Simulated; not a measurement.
# Cs2LiInF6: the cost of one run

Computed with an electronic-structure code (DFT PBE, scalar-relativistic, plane waves, PAW, unless a step's input says otherwise).

### Step 1. The structure to begin with

It takes space group Fm-3m (No. 225, cubic). Conventional cell: a = 8.861 Å, b = 8.861 Å, c = 8.861 Å, α = 90.00°, β = 90.00°, γ = 90.00°. Cs (site symmetry -43m) is surrounded by 12 F at 3.13 Å. Around Li (site symmetry m-3m) lie 6 F at 2.29 Å. In (site symmetry m-3m) is surrounded by 6 F at 2.14 Å. F (site symmetry 4mm) is surrounded by 1 In at 2.14 Å and 1 Li at 2.29 Å and 4 Cs at 3.13 Å.

Structure file:

```cif
data_structure
_symmetry_space_group_name_H-M 'Fm-3m'
_symmetry_Int_Tables_number 225
_cell_length_a 8.8611
_cell_length_b 8.8611
_cell_length_c 8.8611
_cell_angle_alpha 90.000
_cell_angle_beta 90.000
_cell_angle_gamma 90.000
_cell_volume 695.75
loop_
_atom_site_label
_atom_site_type_symbol
_atom_site_symmetry_multiplicity
_atom_site_Wyckoff_symbol
_atom_site_fract_x
_atom_site_fract_y
_atom_site_fract_z
_atom_site_occupancy
Cs1 Cs 8 c 0.25000 0.25000 0.75000 1
Li1 Li 4 b 0.50000 0.00000 0.00000 1
In1 In 4 a 0.00000 0.00000 0.00000 1
F1 F 24 e 0.24105 0.00000 0.00000 1
```

(A quick probe on a coarse mesh, which set the mesh and smearing, is not shown.)

### Step 3. Relaxing cell and atoms

The input, input.yaml:

```yaml
crystal:
  lattice:
    - [0.0, 4.430527, 4.430527]
    - [4.430527, 0.0, 4.430527]
    - [4.430527, 4.430527, 0.0]
  atoms:
    - { symbol: Cs, position: [0.75, 0.75, 0.75] }
    - { symbol: Cs, position: [0.25, 0.25, 0.25] }
    - { symbol: Li, position: [0.5, 0.5, 0.5] }
    - { symbol: In, position: [0.0, 0.0, 0.0] }
    - { symbol: F, position: [0.758945, 0.241055, 0.241055] }
    - { symbol: F, position: [0.241055, 0.241055, 0.758945] }
    - { symbol: F, position: [0.241055, 0.758945, 0.758945] }
    - { symbol: F, position: [0.241055, 0.758945, 0.241055] }
    - { symbol: F, position: [0.758945, 0.241055, 0.758945] }
    - { symbol: F, position: [0.758945, 0.758945, 0.241055] }
basis:
  ecutwfc: 420
kpoints:
  mp_grid: { grid: [6, 6, 6] }
hamiltonian:
  xc: pbe
scf:
  occupations: { method: gaussian, width: 0.02 }
output:
  forces: true
  stress: true
  eigenvalues: true
  write_density: true
  write_potential: true
  elf: true
  volumetric_format: npy
relax:
  adjacent_minimum: "off"
  f_tol: 0.01
  max_steps: 80
  cell: { stress_tol: 0.05 }
```

On the command line:

```bash
$ dft run input.yaml --threads 1 --pin off --max-ram 2560MiB --backend cpu --events-out ev --progress --plain --runs-dir out
```

What time and memory should one allow on 1 thread of Arm Neoverse V2, shared host?

About 22 s, with a peak of 0.5 GiB.
